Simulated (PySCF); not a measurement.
# C7H12: runs on many settings, part 2 of 3

PySCF 2.14.0. Atoms count from 0. Earlier steps stand in the parts before.

## (4) Indirect couplings: X3LYP/6-31G-J

The job: settings as JSON, then the geometry in Å.

```
{"job": {"kind": "j", "xc": "X3LYP", "basis": "6-31G-J"}, "charge": 0, "multiplicity": 1}
C      2.419493     0.057465     0.540912
C      1.246537    -0.415022    -0.298183
C      0.293098     0.695943    -0.788407
C     -0.838714     0.026391    -0.026917
C     -2.251304    -0.138643    -0.481157
C     -1.937967     0.701416     0.725136
C      0.087278    -1.061997     0.489987
H      2.072938     0.689892     1.355388
H      2.950104    -0.792446     0.965863
H      3.117636     0.628936    -0.067870
H      1.608713    -1.047928    -1.110264
H      0.548082     1.691469    -0.426366
H      0.154815     0.739588    -1.868036
H     -2.560766     0.364519    -1.385395
H     -2.731832    -1.093735    -0.327514
H     -2.204675     0.315896     1.698036
H     -2.035653     1.773559     0.638959
H     -0.174220    -2.071807     0.175990
H      0.226634    -1.054246     1.570646
```

Method: X3LYP/6-31G-J indirect spin-spin coupling, non-relativistic, gas phase.

The log of the run:

```text
coarse grid: 15048 points
cycle   1  E = -273.7345342126  dE =  9.662e-01  |g| = 4.672e-01  |ddm| = 3.825e+00
cycle   2  E = -273.7208108860  dE =  1.372e-02  |g| = 5.200e-01  |ddm| = 1.217e+00
cycle   3  E = -273.7943761818  dE = -7.357e-02  |g| = 2.946e-02  |ddm| = 7.233e-01
cycle   4  E = -273.7944174483  dE = -4.127e-05  |g| = 2.754e-02  |ddm| = 7.616e-02
cycle   5  E = -273.7946040103  dE = -1.866e-04  |g| = 1.351e-03  |ddm| = 3.127e-02
cycle   6  E = -273.7946044112  dE = -4.010e-07  |g| = 6.995e-04  |ddm| = 3.719e-03
final grid: 142920 points
cycle   7  E = -273.7405414891  dE = -1.020e-04  |g| = 7.439e-03  |ddm| = 3.520e-02
cycle   8  E = -273.7405375259  dE =  3.963e-06  |g| = 7.814e-03  |ddm| = 1.738e-02
cycle   9  E = -273.7405537099  dE = -1.618e-05  |g| = 5.965e-04  |ddm| = 1.081e-02
cycle  10  E = -273.7405537781  dE = -6.818e-08  |g| = 3.434e-04  |ddm| = 1.248e-03
cycle  11  E = -273.7405538065  dE = -2.835e-08  |g| = 1.826e-05  |ddm| = 3.368e-04
cycle  12  E = -273.7405538065  dE = -5.684e-11  |g| = 1.148e-05  |ddm| = 4.018e-05
converged SCF energy = -273.7405538065

Indirect spin-spin couplings (Hz)
  i      j    bonds     total        FC       PSO       DSO        SD
  0 C    1 C    1     35.806    35.953    -0.364     0.217         -
  0 C    2 C    2     -0.904    -0.785    -0.128     0.009         -
  0 C    3 C    3      3.544     3.543     0.026    -0.025         -
  0 C    4 C    4      0.352     0.367     0.051    -0.066         -
  0 C    6 C    2     -0.904    -0.785    -0.128     0.009         -
  0 C    7 H    1    138.048   136.076     1.163     0.808         -
  0 C    8 H    1    134.694   132.680     1.254     0.760         -
  0 C    9 H    1    134.783   132.770     1.254     0.760         -
  0 C   10 H    2     -2.390    -2.358     0.112    -0.144         -
  0 C   11 H    3      8.501     8.364    -0.010     0.147         -
  0 C   12 H    3      4.179     4.354     0.135    -0.310         -
  0 C   17 H    3      4.174     4.349     0.134    -0.310         -
  0 C   18 H    3      8.500     8.362    -0.010     0.148         -
  1 C    2 C    1     29.745    28.483     1.006     0.255         -
  1 C    3 C    2     -9.774    -9.827    -0.052     0.104         -
  1 C    4 C    3      2.296     2.351     0.001    -0.056         -
  1 C    5 C    3      2.642     2.714    -0.013    -0.059         -
  1 C    6 C    1     29.732    28.471     1.007     0.255         -
  1 C    7 H    2     -5.304    -5.287     0.033    -0.049         -
  1 C    8 H    2     -4.576    -4.609     0.103    -0.070         -
  1 C    9 H    2     -4.567    -4.599     0.103    -0.070         -
  1 C   10 H    1    145.625   143.629     0.819     1.178         -
  1 C   11 H    2     -4.427    -4.727     0.366    -0.066         -
  1 C   12 H    2     -4.027    -4.215     0.272    -0.084         -
  1 C   13 H    4     -0.437    -0.334     0.124    -0.227         -
  1 C   14 H    4     -0.437    -0.333     0.124    -0.227         -
  1 C   15 H    4     -0.462    -0.349     0.127    -0.241         -
  1 C   16 H    4     -0.462    -0.348     0.127    -0.241         -
  1 C   17 H    2     -4.033    -4.221     0.271    -0.084         -
  1 C   18 H    2     -4.426    -4.726     0.366    -0.066         -
  2 C    3 C    1     37.194    36.300     0.598     0.295         -
  2 C    4 C    2     -1.455    -1.333    -0.109    -0.013         -
  2 C    5 C    2     -1.512    -1.393    -0.106    -0.012         -
  2 C    6 C    2     -3.932    -3.873    -0.109     0.050         -
  2 C    7 H    3      3.393     3.349    -0.050     0.093         -
  2 C    8 H    3     12.665    12.907     0.155    -0.397         -
  2 C    9 H    3      3.132     3.139    -0.020     0.013         -
  2 C   10 H    2     -3.192    -3.361     0.249    -0.080         -
  2 C   11 H    1    143.652   141.698     0.881     1.073         -
  2 C   12 H    1    143.192   141.235     0.917     1.040         -
  2 C   13 H    3      6.274     6.215     0.002     0.056         -
  2 C   14 H    3      3.106     3.301     0.168    -0.363         -
  2 C   15 H    3      3.155     3.354     0.164    -0.362         -
  2 C   16 H    3      6.315     6.258    -0.001     0.058         -
  2 C   17 H    3      4.441     4.675     0.108    -0.343         -
  2 C   18 H    3      2.817     3.050     0.083    -0.316         -
  3 C    4 C    1     14.977    15.721    -1.010     0.265         -
  3 C    5 C    1     14.656    15.404    -1.013     0.265         -
  3 C    6 C    1     37.180    36.286     0.599     0.295         -
  3 C    7 H    4     -0.463    -0.525    -0.029     0.090         -
  3 C    8 H    4     -0.731    -0.613     0.128    -0.246         -
  3 C    9 H    4     -0.730    -0.612     0.128    -0.246         -
  3 C   10 H    3      4.176     4.306     0.065    -0.195         -
  3 C   11 H    2     -6.270    -6.543     0.249     0.024         -
  3 C   12 H    2     -6.075    -6.331     0.256     0.000         -
  3 C   13 H    2     -2.623    -2.578     0.096    -0.141         -
  3 C   14 H    2     -2.623    -2.577     0.096    -0.142         -
  3 C   15 H    2     -2.607    -2.563     0.095    -0.139         -
  3 C   16 H    2     -2.605    -2.560     0.095    -0.140         -
  3 C   17 H    2     -6.078    -6.334     0.256     0.000         -
  3 C   18 H    2     -6.272    -6.545     0.249     0.024         -
  4 C    5 C    1     11.742    11.985    -0.443     0.200         -
  4 C    6 C    2     -1.454    -1.333    -0.109    -0.013         -
  4 C   11 H    3      3.277     3.456     0.101    -0.280         -
  4 C   12 H    3      6.303     6.274    -0.015     0.044         -
  4 C   13 H    1    170.429   168.459     1.021     0.948         -
  4 C   14 H    1    170.612   168.644     1.020     0.948         -
  4 C   15 H    2     -2.983    -2.930     0.247    -0.299         -
  4 C   16 H    2     -2.977    -2.924     0.246    -0.299         -
  4 C   17 H    3      6.303     6.274    -0.015     0.044         -
  4 C   18 H    3      3.275     3.454     0.101    -0.280         -
  5 C    6 C    2     -1.507    -1.388    -0.107    -0.012         -
  5 C   11 H    3      6.375     6.344    -0.024     0.055         -
  5 C   12 H    3      2.939     3.112     0.103    -0.276         -
  5 C   13 H    2     -2.983    -2.933     0.248    -0.299         -
  5 C   14 H    2     -2.977    -2.926     0.249    -0.300         -
  5 C   15 H    1    170.499   168.522     1.025     0.952         -
  5 C   16 H    1    170.584   168.607     1.025     0.952         -
  5 C   17 H    3      2.935     3.108     0.103    -0.276         -
  5 C   18 H    3      6.372     6.341    -0.024     0.055         -
  6 C    7 H    3      3.390     3.346    -0.050     0.094         -
  6 C    8 H    3      3.140     3.146    -0.021     0.014         -
  6 C    9 H    3     12.661    12.903     0.155    -0.397         -
  6 C   10 H    2     -3.194    -3.362     0.249    -0.080         -
  6 C   11 H    3      2.816     3.049     0.083    -0.316         -
  6 C   12 H    3      4.441     4.676     0.108    -0.343         -
  6 C   13 H    3      3.122     3.318     0.168    -0.363         -
  6 C   14 H    3      6.266     6.208     0.002     0.056         -
  6 C   15 H    3      6.323     6.266    -0.002     0.059         -
  6 C   16 H    3      3.158     3.357     0.164    -0.362         -
  6 C   17 H    1    143.227   141.271     0.917     1.040         -
  6 C   18 H    1    143.706   141.752     0.880     1.074         -
  7 H    8 H    2    -16.003   -14.655     0.968    -2.316         -
  7 H    9 H    2    -15.955   -14.604     0.970    -2.321         -
  7 H   10 H    3     13.901    15.596     1.014    -2.709         -
  7 H   11 H    4      0.275    -0.441    -0.723     1.438         -
  7 H   12 H    4     -1.133    -0.283     0.600    -1.450         -
  7 H   13 H    6     -0.444    -0.017     0.415    -0.842         -
  7 H   14 H    6     -0.444    -0.017     0.416    -0.842         -
  7 H   17 H    4     -1.135    -0.285     0.600    -1.449         -
  7 H   18 H    4      0.275    -0.442    -0.724     1.441         -
  8 H    9 H    2    -16.586   -15.241     1.088    -2.434         -
  8 H   10 H    3      4.032     4.302     0.040    -0.310         -
  8 H   11 H    4     -0.906    -0.025     0.601    -1.481         -
  8 H   12 H    4     -0.509     0.400     0.705    -1.614         -
  8 H   13 H    6     -0.375     0.151     0.481    -1.008         -
  8 H   14 H    6     -0.289     0.103     0.379    -0.771         -
  8 H   15 H    6     -0.257     0.051     0.262    -0.569         -
  8 H   16 H    6     -0.413     0.065     0.396    -0.874         -
  8 H   17 H    4     -0.657    -0.338     0.145    -0.463         -
  8 H   18 H    4     -0.157    -0.418    -0.377     0.637         -
  9 H   10 H    3      4.031     4.300     0.040    -0.310         -
  9 H   11 H    4     -0.157    -0.416    -0.375     0.634         -
  9 H   12 H    4     -0.657    -0.338     0.145    -0.464         -
  9 H   13 H    6     -0.289     0.104     0.379    -0.771         -
  9 H   14 H    6     -0.375     0.151     0.481    -1.008         -
  9 H   15 H    6     -0.413     0.065     0.396    -0.874         -
  9 H   16 H    6     -0.258     0.051     0.262    -0.571         -
  9 H   17 H    4     -0.509     0.400     0.704    -1.614         -
  9 H   18 H    4     -0.905    -0.024     0.600    -1.481         -
 10 H   11 H    3      5.403     6.682     0.825    -2.104         -
 10 H   12 H    3     11.347    11.165    -0.246     0.428         -
 10 H   13 H    5     -0.430    -0.067     0.290    -0.653         -
 10 H   14 H    5     -0.430    -0.068     0.289    -0.652         -
 10 H   15 H    5     -0.653     0.072     0.639    -1.364         -
 10 H   16 H    5     -0.654     0.071     0.639    -1.365         -
 10 H   17 H    3     11.344    11.162    -0.247     0.429         -
 10 H   18 H    3      5.399     6.678     0.825    -2.105         -
 11 H   12 H    2    -15.355   -14.401     0.932    -1.886         -
 11 H   13 H    4     -1.065    -0.711     0.222    -0.576         -
 11 H   14 H    4     -0.685     0.331     0.778    -1.794         -
 11 H   15 H    4     -0.850    -0.234     0.373    -0.989         -
 11 H   17 H    4     -2.771    -1.466     0.925    -2.230         -
 11 H   18 H    4     -0.278     0.308     0.331    -0.917         -
 12 H   14 H    4     -0.839    -0.198     0.401    -1.043         -
 12 H   15 H    4     -0.825     0.199     0.783    -1.806         -
 12 H   16 H    4     -1.029    -0.698     0.204    -0.535         -
 12 H   18 H    4     -2.771    -1.465     0.925    -2.230         -
 13 H   14 H    2     -9.005    -7.502     1.211    -2.713         -
 13 H   15 H    3      5.531     7.161     1.035    -2.665         -
 13 H   16 H    3     11.141    11.332     0.065    -0.255         -
 13 H   17 H    4     -0.842    -0.200     0.402    -1.044         -
 13 H   18 H    4     -0.689     0.327     0.778    -1.794         -
 14 H   15 H    3     11.127    11.320     0.067    -0.260         -
 14 H   16 H    3      5.507     7.136     1.034    -2.663         -
 14 H   18 H    4     -1.066    -0.710     0.223    -0.579         -
 15 H   16 H    2     -8.996    -7.497     1.206    -2.705         -
 15 H   17 H    4     -1.028    -0.698     0.204    -0.534         -
 16 H   17 H    4     -0.823     0.200     0.783    -1.806         -
 16 H   18 H    4     -0.849    -0.233     0.373    -0.989         -
 17 H   18 H    2    -15.305   -14.349     0.933    -1.889         -
```

Run time: 49 s. Hardware: 1 thread, shared host.

A choice of the couplings up to four bonds, sorted by the number of bonds, with means over like pairs; isotopes 13C, 1H:

```tsv
pair	bonds	J (Hz)	Fermi contact (Hz)	dihedral (°)
C5–H15	1	170.5	168.6	–
C4–H13	1	170.5	168.6	–
C1–H10	1	145.6	143.6	–
C2–H11	1	143.7	141.7	–
C2–H12	1	143.2	141.3	–
C0–H7	1	135.8	133.8	–
C2–C3	1	37.2	36.3	–
C0–C1	1	35.8	36.0	–
C1–C2	1	29.7	28.5	–
H7–H8	2	-16.2	-14.8	–
H11–H12	2	-15.3	-14.4	–
C1–C3	2	-9.8	-9.8	–
H13–H14	2	-9.0	-7.5	–
H15–H16	2	-9.0	-7.5	–
C3–H11	2	-6.3	-6.5	–
C3–H12	2	-6.1	-6.3	–
C1–H7	2	-4.8	-4.8	–
C1–H11	2	-4.4	-4.7	–
H10–H12	3	11.3	11.2	-3
H13–H16	3	11.1	11.3	0
C0–H11	3	8.5	8.4	-3
H7–H10	3	7.3	8.1	–
C2–H7	3	6.4	6.5	–
C5–H11	3	6.4	6.3	26
C2–H16	3	6.3	6.3	8
C4–H12	3	6.3	6.3	-23
C2–H13	3	6.3	6.2	-8
H11–H17	4	-2.8	-1.5	–
H11–H13	4	-1.1	-0.7	–
H12–H16	4	-1.0	-0.7	–
```

The spin-dipole term was not solved, so all couplings lack that part.

Joined with the shifts from before (B3LYP/pcSseg-1, unscaled), the couplings predict the line list below for 400 MHz.

¹H NMR δ 2.35 (m, 1H), 2.33 (m, 2H), 1.68 (m, 2H), 1.20 (m, 3H), 0.37 (m, 2H), 0.33 (m, 2H).

(Continued in part 3 of 3.)
